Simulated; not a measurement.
# GaHgP: a trial structure relaxed

Aim: relax a trial structure of GaHgP and see where it ends.

Method: DFT PBE, scalar-relativistic, plane waves, PAW.

### 1 The structure to begin with

It takes space group P4/nmm (No. 129, tetragonal). The conventional cell has a = 5.107 Å, b = 5.107 Å, c = 5.582 Å, α = 90.00°, β = 90.00°, γ = 90.00°. Ga (site symmetry 4mm) is surrounded by 4 Hg at 2.80 Å and 4 P at 3.03 Å. Around Hg (site symmetry -4m2) lie 2 P at 2.79 Å and 4 Ga at 2.80 Å. P (site symmetry -4m2) has 2 Hg at 2.79 Å and 4 Ga at 3.03 Å as nearest neighbours.

As a file:

```
Ga Hg P
1.0
     5.10696    0.00000    0.00000
     0.00000    5.10696    0.00000
     0.00000    0.00000    5.58208
Ga Hg P
2 2 2
Direct
  0.50000 0.00000 0.20707
  0.00000 0.50000 0.79293
  0.00000 0.00000 0.00000
  0.50000 0.50000 0.00000
  0.00000 0.00000 0.50000
  0.50000 0.50000 0.50000
```

The cell is invented: random cell by space group and Wyckoff sites (P4/nmm, No. 129). The dimensions are guesses.

### 2 Probe: one point on a coarse mesh

Input file input.yaml:

```yaml
crystal:
  lattice:
    - [5.10696362, 0.0, 0.0]
    - [0.0, 5.10696362, 0.0]
    - [0.0, 0.0, 5.58208176]
  atoms:
    - { symbol: Ga, position: [0.5, 0.0, 0.20706957] }
    - { symbol: Ga, position: [0.0, 0.5, 0.79293043] }
    - { symbol: Hg, position: [0.0, 0.0, 0.0] }
    - { symbol: Hg, position: [0.5, 0.5, 0.0] }
    - { symbol: P, position: [0.0, 0.0, 0.5] }
    - { symbol: P, position: [0.5, 0.5, 0.5] }
basis:
  ecutwfc: 420
kpoints:
  mp_grid: { grid: [4, 4, 4] }
hamiltonian:
  xc: pbe
scf:
  occupations: { method: gaussian, width: 0.1 }
  lower_state_search: "off"
output:
  forces: true
  stress: true
  eigenvalues: true
```

On the command line:

```
$ dft run input.yaml --threads 1 --pin off --max-ram 2560MiB --backend cpu --events-out ev --progress --plain --runs-dir out
```

The program printed, shortened:

```text
[...]
SCF converged after 6 iterations
Free energy (F): -36701.260410 eV
[...]
E sigma→0 (E₀):  -36701.255388 eV
Entropy (-TS):   -0.010044 eV (-1.674 meV/atom)
Fermi energy:    8.412824 eV
[...]
--- Forces (eV/Å), atoms counted from 1 ---
  atom   1  Ga     0.00000000     0.00000000     1.25847614
  atom   2  Ga    -0.00000000     0.00000000    -1.25847614
  atom   3  Hg     0.00000000     0.00000000    -0.00000000
  atom   4  Hg    -0.00000000     0.00000000     0.00000000
  atom   5  P     -0.00000000     0.00000000    -0.00000000
  atom   6  P      0.00000000     0.00000000     0.00000000
[...]
--- Stress (GPa, compression-positive) ---
       -2.600688      -0.000000      -0.000000
       -0.000000      -2.600688      -0.000000
       -0.000000      -0.000000      -2.878847
  P = ⅓ Tr σ = -2.6934 GPa (-26.934 kbar)
--- Band table (eV; the first three rows and the last of 18) ---
[...]
```

Run time: 5.9 s. Hardware: 1 thread of Intel Xeon Platinum 8375C at 2.90GHz (Ice Lake), shared host; peak memory 0.49 GiB.

From the probe: pressure -2.7 GPa, largest force 1.26 eV/Å, gap on this mesh none (metal). A cheap, loose relaxation comes first.

### 3 Coarse relaxation

input.yaml, as its differences from that of step 2:

```diff
@@ -25 +25,6 @@
   eigenvalues: true
+relax:
+  adjacent_minimum: "off"
+  f_tol: 0.04
+  max_steps: 70
+  cell: { stress_tol: 0.4 }
```

On the command line:

```
$ dft run input.yaml --threads 1 --pin off --max-ram 2560MiB --backend cpu --events-out ev --progress --plain --runs-dir out
```

The program printed:

```text
Warning: RAYON_NUM_THREADS=1 ignored (pool sized by the plan → 1); use --threads N
Engine: dft, x86_64-unknown-linux-gnu
Pseudopotentials: kind: paw
Pseudopotential: Ga, paw, valence charge 13, recommended cutoff 420 eV (normal), Ga.paw
Pseudopotential: Hg, paw, valence charge 20, recommended cutoff 420 eV (normal), Hg.paw
Pseudopotential: P, paw, valence charge 5, recommended cutoff 420 eV (normal), P.paw
Functional definition: PBE
  parameter kappa = 0.804
  parameter beta = 0.06672455060314922
  exchange = pbe_x(kappa = kappa, mu = beta*pi^2/3)
  correlation = pbe_c(beta = beta)
Crystal: 6 atoms, lattice volume = 145.587 Å³
Basis set: ecut = 420 eV, 2859 PW (Γ), exchange–correlation on 72×72×80 points (8 copies of the dense FFT grid, shifted against one another)
Bands: 46, of which v1, the nominal top of the filled ones, is band 38 counted from 1 (37 counted from 0)
Symmetry: 16 space group operations
Space group: P4/nmm (ITA 129), of the structure as read, at distance tolerance 5.3e-5 Å
k-points: 18 of 64
Non-local potential: Ga, projectors of the file, l = 0: 2, l = 1: 2, l = 2: 3, l = 3: 1
Non-local potential: Hg, projectors of the file, l = 0: 3, l = 1: 2, l = 2: 2, l = 3: 1
Non-local potential: P, projectors of the file, l = 0: 2, l = 1: 2, l = 2: 2
PAW form: soft (Blöchl's): semilocal exchange-correlation on the pseudo side does not see the compensation charge
PAW one-centre angular grid: Ga, 590 points (default); XC on 64 Gauss nodes
PAW one-centre angular grid: Hg, 590 points (default); XC on 64 Gauss nodes
PAW one-centre angular grid: P, 110 points (default); XC on 64 Gauss nodes
Initial density: superposition of atomic densities (neutral atoms: chi_scale 0, normalization atom), corrected by the library's trained network
Initial wavefunctions: pseudopotential atomic-orbital guess
Functional: x = pbe(κ = 0.804, μ = 0.2195149727645171), c = pbe(β = 0.06672455060314922)
SCF iter   1: F=—  HF=-36701.264608 eV  |F-HF|=—  |Δ(HF+E_count)|=         —  Δρ=2.62e-3  dr2=2.62e-2  ethr=1.77e-3  ⟨swp⟩=7.6  Hψ=3273  notcnv=0
preconditioner: auto → LDOS  [insulator: Δε(μ)=0.179 eV  Ē_g=11.628 eV  σ=0.100 eV  W_gap=0.72  n_scr=28 (ndim 8)  ℏωp=23.8 eV  f_vac=0.051  D(μ)=1.99/eV (n_scr^D=6)  ε∞_Penn≈5.2  β→1.0]
SCF iter   2: F=—  HF=-36701.261640 eV  |F-HF|=—  |Δ(HF+E_count)|=   2.97e-3  Δρ=9.77e-4  dr2=5.93e-3  ethr=3.45e-5  ⟨swp⟩=2.6  Hψ=1327  notcnv=0  defer=5
SCF iter   3: F=—  HF=-36701.260503 eV  |F-HF|=—  |Δ(HF+E_count)|=   1.14e-3  Δρ=3.49e-4  dr2=4.76e-4  ethr=7.81e-6  ⟨swp⟩=2.3  Hψ=1189  notcnv=0  defer=5
SCF iter   4: F=—  HF=-36701.260422 eV  |F-HF|=—  |Δ(HF+E_count)|=   8.09e-5  Δρ=8.15e-5  dr2=1.72e-5  ethr=6.26e-7  ⟨swp⟩=2.7  Hψ=1241  notcnv=0  defer=5
SCF iter   5: F=—  HF=-36701.260410 eV  |F-HF|=—  |Δ(HF+E_count)|=   1.19e-5  Δρ=3.49e-5  dr2=1.74e-6  ethr=2.27e-8  ⟨swp⟩=2.7  Hψ=1639  notcnv=0  defer=5
SCF iter   6: F=-36701.260410 eV  HF=-36701.260410 eV  |F-HF|=9.43e-9  |Δ(HF+E_count)|=   2.42e-7  Δρ=6.98e-6  dr2=5.83e-8  ethr=1.32e-10  ⟨swp⟩=9.4  Hψ=4392  notcnv=0
SCF 1 converged in 6 iterations: F = -36701.260410 eV  dr2 = 5.83e-8
relax step   1: F+E_penalty+E_count = -36701.26040962 eV  Δ(F+E_penalty+E_count) = +0.000e0 eV  max|allowed force component| = 1.258e0 eV/Å  Δτ_max = 0.0000 Å  P = -2.693 GPa  Ω = 145.587 Å³  (6 SCF iters, dr2 threshold 1.00e-7 eV, accepted)
Crystal: 6 atoms, lattice volume = 140.029 Å³
Basis set: ecut = 420 eV, 2735 PW (Γ), exchange–correlation on 72×72×80 points (8 copies of the dense FFT grid, shifted against one another)
Initial density: handed on by an earlier stage of this run
Initial wavefunctions: those handed on with the density
iter 1 solved again at ethr=2.14e-4 eV; its pass at ethr=3.10e-3 eV (dr2=1.63e-1 eV) is discarded
SCF iter   1: F=—  HF=-36701.846538 eV  |F-HF|=—  |Δ(HF+E_count)|=         —  Δρ=1.07e-2  dr2=1.62e-1  ethr=2.14e-4  ⟨swp⟩=2.0  Hψ=3989  notcnv=0
preconditioner: auto → LDOS  [metal: Δε(μ)=0.061 eV  Ē_g=11.780 eV  σ=0.100 eV  W_gap=0.33  n_scr=28 (ndim 8)  ℏωp=24.3 eV  f_vac=0.045  D(μ)=4.29/eV (n_scr^D=28)  β→1.0]
SCF iter   2: F=—  HF=-36701.821283 eV  |F-HF|=—  |Δ(HF+E_count)|=   2.53e-2  Δρ=3.67e-3  dr2=1.71e-2  ethr=2.13e-4  ⟨swp⟩=2.2  Hψ=1519  notcnv=0
SCF iter   3: F=—  HF=-36701.817948 eV  |F-HF|=—  |Δ(HF+E_count)|=   3.34e-3  Δρ=2.06e-3  dr2=5.16e-3  ethr=2.26e-5  ⟨swp⟩=2.1  Hψ=1542  notcnv=0  defer=8
SCF iter   4: F=—  HF=-36701.814500 eV  |F-HF|=—  |Δ(HF+E_count)|=   3.45e-3  Δρ=7.04e-4  dr2=1.23e-3  ethr=6.79e-6  ⟨swp⟩=2.0  Hψ=1331  notcnv=0  defer=8
SCF iter   5: F=—  HF=-36701.814201 eV  |F-HF|=—  |Δ(HF+E_count)|=   2.99e-4  Δρ=2.17e-4  dr2=8.95e-5  ethr=1.61e-6  ⟨swp⟩=2.6  Hψ=1267  notcnv=0  defer=8
SCF iter   6: F=—  HF=-36701.814183 eV  |F-HF|=—  |Δ(HF+E_count)|=   1.79e-5  Δρ=5.14e-5  dr2=4.13e-6  ethr=1.18e-7  ⟨swp⟩=2.0  Hψ=1365  notcnv=0  defer=8
SCF iter   7: F=-36701.814183 eV  HF=-36701.814183 eV  |F-HF|=5.25e-8  |Δ(HF+E_count)|=   3.34e-7  Δρ=1.25e-5  dr2=2.62e-7  ethr=7.89e-10  ⟨swp⟩=9.3  Hψ=3846  notcnv=0
SCF 2 converged in 7 iterations: F = -36701.814183 eV  dr2 = 2.62e-7
relax step   2: F+E_penalty+E_count = -36701.81418300 eV  Δ(F+E_penalty+E_count) = -5.538e-1 eV  max|allowed force component| = 1.144e0 eV/Å  Δτ_max = 0.1957 Å  P = -2.339 GPa  Ω = 140.029 Å³  energy of the carried Pulay correction = +1.222e-3 eV  (7 SCF iters, dr2 threshold 6.00e-7 eV, accepted)
Crystal: 6 atoms, lattice volume = 134.481 Å³
Basis set: ecut = 420 eV, 2591 PW (Γ), exchange–correlation on 72×72×80 points (8 copies of the dense FFT grid, shifted against one another)
iter 1 solved again at ethr=2.11e-4 eV; its pass at ethr=3.10e-3 eV (dr2=1.60e-1 eV) is discarded
SCF iter   1: F=—  HF=-36702.365594 eV  |F-HF|=—  |Δ(HF+E_count)|=         —  Δρ=1.15e-2  dr2=1.59e-1  ethr=2.11e-4  ⟨swp⟩=1.8  Hψ=4023  notcnv=0
preconditioner: auto → LDOS  [metal: Δε(μ)=0.023 eV  Ē_g=11.945 eV  σ=0.100 eV  W_gap=0.13  n_scr=28 (ndim 8)  ℏωp=24.8 eV  f_vac=0.041  D(μ)=7.82/eV (n_scr^D=80)  β→1.0]
SCF iter   2: F=—  HF=-36702.348025 eV  |F-HF|=—  |Δ(HF+E_count)|=   1.76e-2  Δρ=4.85e-3  dr2=4.16e-2  ethr=2.10e-4  ⟨swp⟩=2.1  Hψ=1515  notcnv=0
SCF iter   3: F=—  HF=-36702.339489 eV  |F-HF|=—  |Δ(HF+E_count)|=   8.54e-3  Δρ=2.33e-3  dr2=1.47e-2  ethr=5.48e-5  ⟨swp⟩=2.0  Hψ=1505  notcnv=0
SCF iter   4: F=—  HF=-36702.335357 eV  |F-HF|=—  |Δ(HF+E_count)|=   4.13e-3  Δρ=1.19e-3  dr2=6.06e-3  ethr=1.94e-5  ⟨swp⟩=2.0  Hψ=1209  notcnv=0
SCF iter   5: F=—  HF=-36702.334197 eV  |F-HF|=—  |Δ(HF+E_count)|=   1.16e-3  Δρ=4.90e-4  dr2=9.55e-4  ethr=7.98e-6  ⟨swp⟩=2.2  Hψ=1253  notcnv=0
SCF iter   6: F=—  HF=-36702.334008 eV  |F-HF|=—  |Δ(HF+E_count)|=   1.89e-4  Δρ=1.13e-4  dr2=3.63e-5  ethr=1.26e-6  ⟨swp⟩=1.9  Hψ=928  notcnv=0
SCF iter   7: F=—  HF=-36702.334002 eV  |F-HF|=—  |Δ(HF+E_count)|=   6.38e-6  Δρ=3.59e-5  dr2=1.94e-6  ethr=4.77e-8  ⟨swp⟩=2.1  Hψ=1030  notcnv=0
SCF iter   8: F=-36702.334002 eV  HF=-36702.334002 eV  |F-HF|=4.43e-8  |Δ(HF+E_count)|=   2.37e-7  Δρ=7.53e-6  dr2=8.82e-8  ethr=7.89e-10  ⟨swp⟩=8.3  Hψ=3759  notcnv=0
SCF 3 converged in 8 iterations: F = -36702.334002 eV  dr2 = 8.82e-8
relax step   3: F+E_penalty+E_count = -36702.33400161 eV  Δ(F+E_penalty+E_count) = -5.198e-1 eV  max|allowed force component| = 9.645e-1 eV/Å  Δτ_max = 0.1950 Å  P = -1.560 GPa  Ω = 134.481 Å³  energy of the carried Pulay correction = +2.490e-3 eV  (8 SCF iters, dr2 threshold 6.00e-7 eV, accepted)
[... from here on, the SCF cycles and remarks between the steps are left out ...]
relax step   4: F+E_penalty+E_count = -36702.77136418 eV  Δ(F+E_penalty+E_count) = -4.374e-1 eV  max|allowed force component| = 8.645e-1 eV/Å  Δτ_max = 0.1950 Å  P = -0.373 GPa  Ω = 130.269 Å³  energy of the carried Pulay correction = +3.487e-3 eV  (9 SCF iters, dr2 threshold 6.00e-7 eV, accepted)
relax step   5: F+E_penalty+E_count = -36703.08835040 eV  Δ(F+E_penalty+E_count) = -3.170e-1 eV  max|allowed force component| = 7.440e-1 eV/Å  Δτ_max = 0.1960 Å  P = +0.263 GPa  Ω = 130.250 Å³  energy of the carried Pulay correction = +3.492e-3 eV  (7 SCF iters, dr2 threshold 6.00e-7 eV, accepted)
relax step   6: F+E_penalty+E_count = -36703.34818566 eV  Δ(F+E_penalty+E_count) = -2.598e-1 eV  max|allowed force component| = 4.062e-1 eV/Å  Δτ_max = 0.1958 Å  P = +0.104 GPa  Ω = 132.810 Å³  energy of the carried Pulay correction = +2.882e-3 eV  (7 SCF iters, dr2 threshold 6.00e-7 eV, accepted)
relax step   7: F+E_penalty+E_count = -36703.51165008 eV  Δ(F+E_penalty+E_count) = -1.635e-1 eV  max|allowed force component| = 2.706e-1 eV/Å  Δτ_max = 0.1950 Å  P = -0.170 GPa  Ω = 135.479 Å³  energy of the carried Pulay correction = +2.259e-3 eV  (7 SCF iters, dr2 threshold 6.00e-7 eV, accepted)
relax step   8: F+E_penalty+E_count = -36703.59706341 eV  Δ(F+E_penalty+E_count) = -8.541e-2 eV  max|allowed force component| = 9.157e-2 eV/Å  Δτ_max = 0.1947 Å  P = -0.363 GPa  Ω = 136.735 Å³  energy of the carried Pulay correction = +1.969e-3 eV  (7 SCF iters, dr2 threshold 6.00e-7 eV, accepted)
relax step   9: F+E_penalty+E_count = -36703.60798055 eV  Δ(F+E_penalty+E_count) = -1.092e-2 eV  max|allowed force component| = 5.529e-2 eV/Å  Δτ_max = 0.0484 Å  P = +0.156 GPa  Ω = 135.841 Å³  energy of the carried Pulay correction = +2.175e-3 eV  (5 SCF iters, dr2 threshold 6.00e-7 eV, accepted)
relax step  10: F+E_penalty+E_count = -36703.62261878 eV  Δ(F+E_penalty+E_count) = -1.464e-2 eV  max|allowed force component| = 2.707e-2 eV/Å  Δτ_max = 0.0983 Å  P = +0.464 GPa  Ω = 136.274 Å³  energy of the carried Pulay correction = +2.075e-3 eV  (7 SCF iters, dr2 threshold 6.00e-7 eV, accepted)
relax step  11: F+E_penalty+E_count = -36703.62958948 eV  Δ(F+E_penalty+E_count) = -6.971e-3 eV  max|allowed force component| = 8.423e-3 eV/Å  Δτ_max = 0.1457 Å  P = +0.012 GPa  Ω = 138.789 Å³  energy of the carried Pulay correction = +1.501e-3 eV  (7 SCF iters, dr2 threshold 6.00e-7 eV, accepted)
Initial wavefunctions: pseudopotential atomic-orbital guess (no wavefunctions were taken with the density)
iter 1 solved again at ethr=1.68e-8 eV; its pass at ethr=3.10e-3 eV (dr2=1.28e-5 eV) is discarded
SCF iter   1: F=—  HF=-36703.628018 eV  |F-HF|=—  |Δ(HF+E_count)|=         —  Δρ=9.22e-5  dr2=2.30e-6  ethr=1.68e-8  ⟨swp⟩=4.7  Hψ=5981  notcnv=0
preconditioner: auto → Resta (q_TF=auto, 2.468 Å⁻¹)  ε∞=5.2  [insulator: Δε(μ)=0.300 eV  Ē_g=11.906 eV  σ=0.100 eV  W_gap=0.69  n_scr=28 (ndim 8)  ℏωp=24.4 eV  f_vac=0.010  D(μ)=2.08/eV (n_scr^D=6)  ε∞_Penn≈5.2]
SCF iter   2: F=—  HF=-36703.628000 eV  |F-HF|=—  |Δ(HF+E_count)|=   1.88e-5  Δρ=5.67e-5  dr2=1.27e-6  ethr=3.03e-9  ⟨swp⟩=2.1  Hψ=1386  notcnv=0
SCF iter   3: F=—  HF=-36703.628001 eV  |F-HF|=—  |Δ(HF+E_count)|=   8.70e-7  Δρ=1.36e-5  dr2=5.82e-8  ethr=1.68e-9  ⟨swp⟩=2.0  Hψ=1346  notcnv=0
SCF iter   4: F=—  HF=-36703.628001 eV  |F-HF|=—  |Δ(HF+E_count)|=   1.64e-8  Δρ=2.19e-6  dr2=6.80e-9  ethr=7.66e-11  ⟨swp⟩=2.1  Hψ=1378  notcnv=0
SCF iter   5: F=-36703.628001 eV  HF=-36703.628001 eV  |F-HF|=1.62e-9  |Δ(HF+E_count)|=   3.42e-9  Δρ=9.62e-7  dr2=1.67e-9  ethr=5.05e-12  ⟨swp⟩=6.5  Hψ=3089  notcnv=0
SCF 12 converged in 5 iterations: F = -36703.628001 eV  dr2 = 1.67e-9
relax step  12: F+E_penalty+E_count = -36703.62800052 eV  Δ(F+E_penalty+E_count) = +1.589e-3 eV  max|allowed force component| = 8.429e-3 eV/Å  Δτ_max = 0.0000 Å  P = +0.015 GPa  Ω = 138.789 Å³  stress off target by 2.50e-1 GPa  SCF on the basis re-selected at this cell (its energy is not comparable with the rows above)  (5 SCF iters)
basis re-selected at this cell: Δ(F+E_penalty+E_count) = +1.589e-3 eV, ΔP = +0.003 GPa vs the last step (what re-selecting the basis moved, of the pressure what is left beyond the Pulay correction that the steps carried, after the strain that the cell walked since its last selection, with what the two solves' SCF thresholds leave and, on support functions, any second-order correction that the steps lacked; it is no measure of the basis error at this ecutwfc). This SCF's stress stands 2.50e-1 GPa from its target on what of the cell is left free (relax.cell.stress_tol is 4.00e-1 GPa) and its largest allowed force component is 8.43e-3 eV/Å (relax.f_tol is 4.00e-2 eV/Å): within both
SCF converged after 5 iterations
Free energy (F): -36703.628001 eV
Harris-Foulkes:  -36703.628001 eV  (|F-HF|=1.62e-9)
Internal energy: -36703.617585 eV  (E = F + TS)
E sigma→0 (E₀):  -36703.622793 eV
Entropy (-TS):   -0.010415 eV (-1.736 meV/atom)
Fermi energy:    9.213083 eV
--- Per-component energies (eV) ---
  E_band       = -1046.437946
  E_kinetic    = 1575.965750
  E_local      = -10245.037738  (includes V_loc(G=0)·N_el)
  E_nonlocal   = 1058.408957
  E_hartree    = 4519.820848
  E_xc         = -701.018429
  E_vxc        = -760.325292  (∫ρ·V_xc dr)
  E_paw        = -25001.391637  (= ΣΔE_a)
  E_vpaw       = -1715.092633  (= ΣTr[D̂ρ^β])
  E_aug_tail   = 0.001652  (compensation charges beyond the density's cutoff)
  E_ewald      = -7910.366988
  E_smearing   = -0.010415  (= −TS)
  E_closure    = 0.000000  (closes the sum)
  Σ components = -36703.628001   (vs F -36703.628001, Δ=0.00e0)
--- Forces (eV/Å), atoms counted from 1 ---
  atom   1  Ga    -0.00000000     0.00000000    -0.00842941
  atom   2  Ga     0.00000000    -0.00000000     0.00842941
  atom   3  Hg     0.00000000     0.00000000     0.00000000
  atom   4  Hg    -0.00000000    -0.00000000    -0.00000000
  atom   5  P      0.00000000     0.00000000    -0.00000000
  atom   6  P     -0.00000000    -0.00000000     0.00000000
  max |Σ_I F_I| component: 6.94e-18 eV/Å
--- Stress (GPa, compression-positive) ---
        0.147084      -0.000000       0.000000
       -0.000000       0.147084       0.000000
        0.000000       0.000000      -0.249625
  P = ⅓ Tr σ = 0.0148 GPa (0.148 kbar)
--- Band table (eV; the first three rows and the last of 18) ---
  k-point 0: bands = ["-105.4314", "-105.4313", "-53.8863", "-53.8857", "-53.8682", "-53.8682", "-53.8634", "-53.8634", "-5.9601", "-5.9541", "-5.7958", "-5.7742", "-5.7742", "-5.7507", "-5.7507", "-5.7355", "-5.7215", "-5.6166", "-3.2994", "-0.3574", "2.2864", "2.3262", "2.3527", "2.5538", "2.5538", "2.8391", "2.8391", "3.0370", "3.2805", "3.3429", "3.9467", "3.9467", "4.7853", "4.7869", "4.9086", "7.3908", "7.3908", "7.3959", "8.5994", "8.9177", "11.9814", "11.9825", "11.9825", "13.7281", "13.8520", "14.6456"]
  k-point 1: bands = ["-105.4314", "-105.4313", "-53.8864", "-53.8857", "-53.8682", "-53.8682", "-53.8634", "-53.8634", "-5.9577", "-5.9527", "-5.7955", "-5.7741", "-5.7741", "-5.7506", "-5.7506", "-5.7355", "-5.7215", "-5.6166", "-3.2047", "-0.1597", "2.2390", "2.2873", "2.3807", "2.4144", "2.4144", "2.8173", "2.8173", "2.8208", "3.0058", "3.0371", "3.2806", "4.2080", "4.2080", "4.7912", "6.8392", "7.4883", "7.4883", "7.5383", "8.5060", "10.6775", "11.1520", "11.1520", "11.7977", "13.6985", "13.9005", "15.2428"]
  k-point 2: bands = ["-105.4314", "-105.4313", "-53.8864", "-53.8857", "-53.8682", "-53.8682", "-53.8634", "-53.8634", "-5.9553", "-5.9513", "-5.7952", "-5.7739", "-5.7739", "-5.7506", "-5.7506", "-5.7355", "-5.7215", "-5.6166", "-3.1006", "0.1043", "1.9168", "2.2668", "2.2882", "2.3040", "2.3040", "2.4098", "2.6120", "2.7960", "2.7960", "3.0372", "3.2807", "4.4520", "4.4520", "4.7376", "6.6248", "7.5889", "7.5889", "8.3986", "10.1602", "10.5684", "10.5684", "11.6341", "12.0480", "12.8659", "13.6691", "14.1225"]
  k-point 17: bands = ["-105.4314", "-105.4314", "-53.8860", "-53.8860", "-53.8685", "-53.8685", "-53.8631", "-53.8631", "-5.8448", "-5.8448", "-5.7843", "-5.7843", "-5.7781", "-5.7781", "-5.7470", "-5.7470", "-5.6722", "-5.6722", "-1.5842", "-1.5842", "1.1204", "1.1204", "2.1506", "2.1506", "2.5160", "2.5160", "2.8105", "2.8105", "2.8501", "2.8501", "3.0269", "3.0269", "5.1139", "5.1139", "7.6650", "7.6650", "9.4754", "9.4754", "11.7059", "11.7059", "12.6046", "12.6046", "12.8286", "12.8286", "13.5616", "13.5616"]
--- Relaxed structure (11 steps of the walk, 11 accepted, 1 SCFs on fresh bases) ---
  F+E_penalty+E_count = -36703.62800052 eV   max|allowed force component| = 8.429e-3 eV/Å   (the final SCF, on the basis selected at the relaxed cell)
  cell:  # Å, volume = 138.7888 Å³
    - [4.970049904462199, -2.0799969377455493e-33, 5.6089805062801336e-33]
    - [-5.842688027375139e-34, 4.970049904462199, -6.076395548470144e-34]
    - [7.561323674380447e-33, -6.6417032274963395e-34, 5.618662280151572]
  atoms:
    - { symbol: Ga, position: [0.5, -2.314760590009717e-34, 0.5043628957249153] }
    - { symbol: Ga, position: [-3.980612372277e-34, 0.5, 0.4956371042750846] }
    - { symbol: Hg, position: [6.955821200208454e-34, -2.520997214490855e-34, -1.035888013684227e-18] }
    - { symbol: Hg, position: [0.5, 0.5, -1.0358880136842275e-18] }
    - { symbol: P, position: [3.6936733924780645e-33, 4.473370592912288e-34, 0.5] }
    - { symbol: P, position: [0.5, 0.5, 0.5] }
```

Run time: 1.7 min. Hardware: 1 thread of Intel Xeon Platinum 8375C at 2.90GHz (Ice Lake), shared host; peak memory 0.53 GiB.

Step by step:

```
step  energy from step 1 (eV/cell)  largest force component (eV/Å)  pressure (GPa)  volume (Å³)
   1                        0.0000                          1.2585           -2.69       145.59
   2                       -0.5538                          1.1445           -2.34       140.03
   3                       -1.0736                          0.9645           -1.56       134.48
   4                       -1.5110                          0.8645           -0.37       130.27
   5                       -1.8279                          0.7440            0.26       130.25
   6                       -2.0878                          0.4062            0.10       132.81
   7                       -2.2512                          0.2706           -0.17       135.48
   8                       -2.3367                          0.0916           -0.36       136.73
   9                       -2.3476                          0.0553            0.16       135.84
  10                       -2.3622                          0.0271            0.46       136.27
  11                       -2.3692                          0.0084            0.01       138.79
  12                       -2.3676                          0.0084            0.01       138.79
```

Step 1 is the start. Step 12 repeats the geometry before it on a plane-wave basis chosen anew for that cell, so its energy need not be comparable with the rows above.

|  | before | after | change |
| --- | --- | --- | --- |
| a (Å) | 5.107 | 4.970 | -2.7 % |
| b (Å) | 5.107 | 4.970 | -2.7 % |
| c (Å) | 5.582 | 5.619 | +0.7 % |
| volume (Å³/atom) | 24.26 | 23.13 | -4.7 % |
| shortest distance (Å) | 2.791 | 2.485 | -11.0 % |
| space group (0.01 Å) | P4/nmm | P4/nmm | same |

Forces and stress were held to the start's 16 operations: a distortion of lower symmetry was not tested.

(Part 1 of 3 ends here.)
